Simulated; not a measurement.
# C2H4OSi (SMILES OC#C[SiH3]) at RPA@PBE0/cc-pVDZ

What is the energy change on altering one bond length of C2H4OSi at RPA@PBE0/cc-pVDZ? 

The results are computed with an electronic-structure code.

73 further runs of the same task are left out: 73 set aside as unsound or not needed. Runs told in other sessions of the task aren't counted.

## Step 1: The structure to begin with

C2H4OSi has 8 atoms, charge 0, and is taken as a singlet. As SMILES, `OC#C[SiH3]`. The coordinates come from a PBE0-D4/def2-TZVP relaxation.

Bond lengths: O1–C2 1.296 Å, C2–C3 1.208 Å, C3–Si4 1.808 Å, O1–H5 0.965 Å, Si4–H6 1.485 Å, Si4–H7 1.485 Å, Si4–H8 1.485 Å. Angles: O1–C2–C3 176.6°, C2–C3–Si4 179.5°, C2–O1–H5 110.6°, C3–Si4–H6 110.5°, C3–Si4–H7 109.4°, C3–Si4–H8 110.4°, H6–Si4–H7 108.9°, H6–Si4–H8 108.8°, H7–Si4–H8 108.9°.

## Step 2: A single-point energy at RPA@PBE0/cc-pVDZ

input.yaml

```yaml
crystal:
  periodic: [false, false, false]
  atoms:
    - symbol: O
      position_ang: [2.579200, 0.927900, 0.488100]
    - symbol: C
      position_ang: [1.380900, 0.489600, 0.263100]
    - symbol: C
      position_ang: [0.263000, 0.053700, 0.119800]
    - symbol: Si
      position_ang: [-1.409600, -0.594800, -0.108400]
    - symbol: H
      position_ang: [2.920800, 1.394400, -0.284700]
    - symbol: H
      position_ang: [-2.349500, 0.046300, 0.846200]
    - symbol: H
      position_ang: [-1.863400, -0.311200, -1.494000]
    - symbol: H
      position_ang: [-1.429300, -2.063000, 0.114200]
basis:
  gaussian: {orbitals: cc-pVDZ}
magnetization: {spin_polarized: false, initial_magnetization: 0}
hamiltonian: {xc: {name: PBE0}}
correlation: {method: rpa, frozen_orbitals: {C: 1, H: 0, O: 1, Si: 5}}
accuracy: high
```

The run is started by

```sh
$ dft run input.yaml --threads 1 --pin off --max-ram 2610MiB --events-out events.jsonl --progress --plain --runs-dir runs
```

The log of the run:

```text
Warning: RAYON_NUM_THREADS=1 ignored (pool sized by the plan → 1); use --threads N
Functional definition: PBE0
  name "PBE0"
  parameter a = 0.25
  parameter kappa = 0.804
  parameter beta = 0.06672455060314922
  exchange = (1 - a)*pbe_x(kappa = kappa, mu = beta*pi^2/3) + a*exact_x
  correlation = pbe_c(beta = beta)
1782 factors; integrals over basis functions are off by at most 3.8e-9 eV
mean field evaluation 1: about -12049.1973 eV, gradient 4.2e1 eV
mean field evaluation 2: about -12049.4474 eV, gradient 4.1e1 eV
mean field evaluation 4: about -12052.7500 eV, gradient 1.7e1 eV
mean field evaluation 8: about -12053.4413 eV, gradient 9.2e-1 eV
mean field evaluation 16: about -12053.4431 eV, gradient 3.0e-5 eV
mean field -12053.44310846 eV, -442.9558641187 hartree, gradient 5.5e-8 eV, S^2 0.000000; 0 other end points of the search recorded, 0 dependent functions left out
8 core orbitals not correlated: weight in the atoms' cores, before any rotation towards them, 1.000 or more for the frozen orbitals, at most 0.000 for the correlated occupied ones
reference -12021.24860444 eV, -441.7727379181 hartree; 11, 11 occupied and 61, 61 virtual orbitals, 1782 factors
Total energy: -12042.40067932 eV, -442.5500623326 hartree
```

Run time: 9.9 s. Hardware: 1 thread of Arm Neoverse V1, shared host; peak memory 0.28 GiB.

## Step 3: The distorted shape at the same level

run.yaml

```yaml
crystal:
  periodic: [false, false, false]
  atoms:
    - {symbol: O, position_ang: [2.758970, 0.993654, 0.521855]}
    - {symbol: C, position_ang: [1.380900, 0.489600, 0.263100]}
    - {symbol: C, position_ang: [0.263000, 0.053700, 0.119800]}
    - {symbol: Si, position_ang: [-1.409600, -0.594800, -0.108400]}
    - {symbol: H, position_ang: [3.100570, 1.460154, -0.250945]}
    - {symbol: H, position_ang: [-2.349500, 0.046300, 0.846200]}
    - {symbol: H, position_ang: [-1.863400, -0.311200, -1.494000]}
    - {symbol: H, position_ang: [-1.429300, -2.063000, 0.114200]}
basis:
  gaussian:
    orbitals: cc-pVDZ
accuracy: high
correlation:
  method: rpa
  frozen_orbitals: {C: 1, H: 0, O: 1, Si: 5}
hamiltonian:
  xc: pbe0
```

The run is started by

```sh
$ dft run run.yaml --threads 1 --pin off --max-ram 2610MiB --events-out events.jsonl --progress --plain --runs-dir runs
```

The log of the run:

```text
Warning: RAYON_NUM_THREADS=1 ignored (pool sized by the plan → 1); use --threads N
Functional definition: PBE0
  name "PBE0"
  parameter a = 0.25
  parameter kappa = 0.804
  parameter beta = 0.06672455060314922
  exchange = (1 - a)*pbe_x(kappa = kappa, mu = beta*pi^2/3) + a*exact_x
  correlation = pbe_c(beta = beta)
1777 factors; integrals over basis functions are off by at most 3.7e-9 eV
mean field evaluation 1: about -12048.9044 eV, gradient 4.0e1 eV
mean field evaluation 2: about -12049.1377 eV, gradient 4.0e1 eV
mean field evaluation 4: about -12052.0401 eV, gradient 1.7e1 eV
mean field evaluation 8: about -12052.7643 eV, gradient 2.5e-1 eV
mean field evaluation 16: about -12052.7645 eV, gradient 5.1e-6 eV
mean field -12052.76445993 eV, -442.9309242453 hartree, gradient 6.3e-8 eV, S^2 0.000000; 0 other end points of the search recorded, 0 dependent functions left out
8 core orbitals not correlated: weight in the atoms' cores, before any rotation towards them, 1.000 or more for the frozen orbitals, at most 0.000 for the correlated occupied ones
reference -12020.47434316 eV, -441.7442843410 hartree; 11, 11 occupied and 61, 61 virtual orbitals, 1777 factors
Total energy: -12041.91201464 eV, -442.5321042367 hartree
```

Run time: 9.3 s. Hardware: 1 thread of Arm Neoverse V1, shared host; peak memory 0.26 GiB.

## Step 4: What came out

At RPA@PBE0/cc-pVDZ, 8 core orbitals frozen:

| quantity | value |
| --- | --- |
| first shape: total energy | -442.55006 Eh |
| first shape: RPA correlation energy (valence) | -777.3 mEh |
| distorted shape: total energy | -442.53210 Eh |
| distorted shape: RPA correlation energy (valence) | -787.8 mEh |
| energy change with the O1–C2 bond stretched from 1.296 to 1.490 Å | 0.489 eV |

In words: With the O1–C2 bond stretched from 1.296 to 1.490 Å the energy rises by 0.49 eV (47.1 kJ/mol). The first shape isn't relaxed at this level, so the change isn't measured from a minimum.
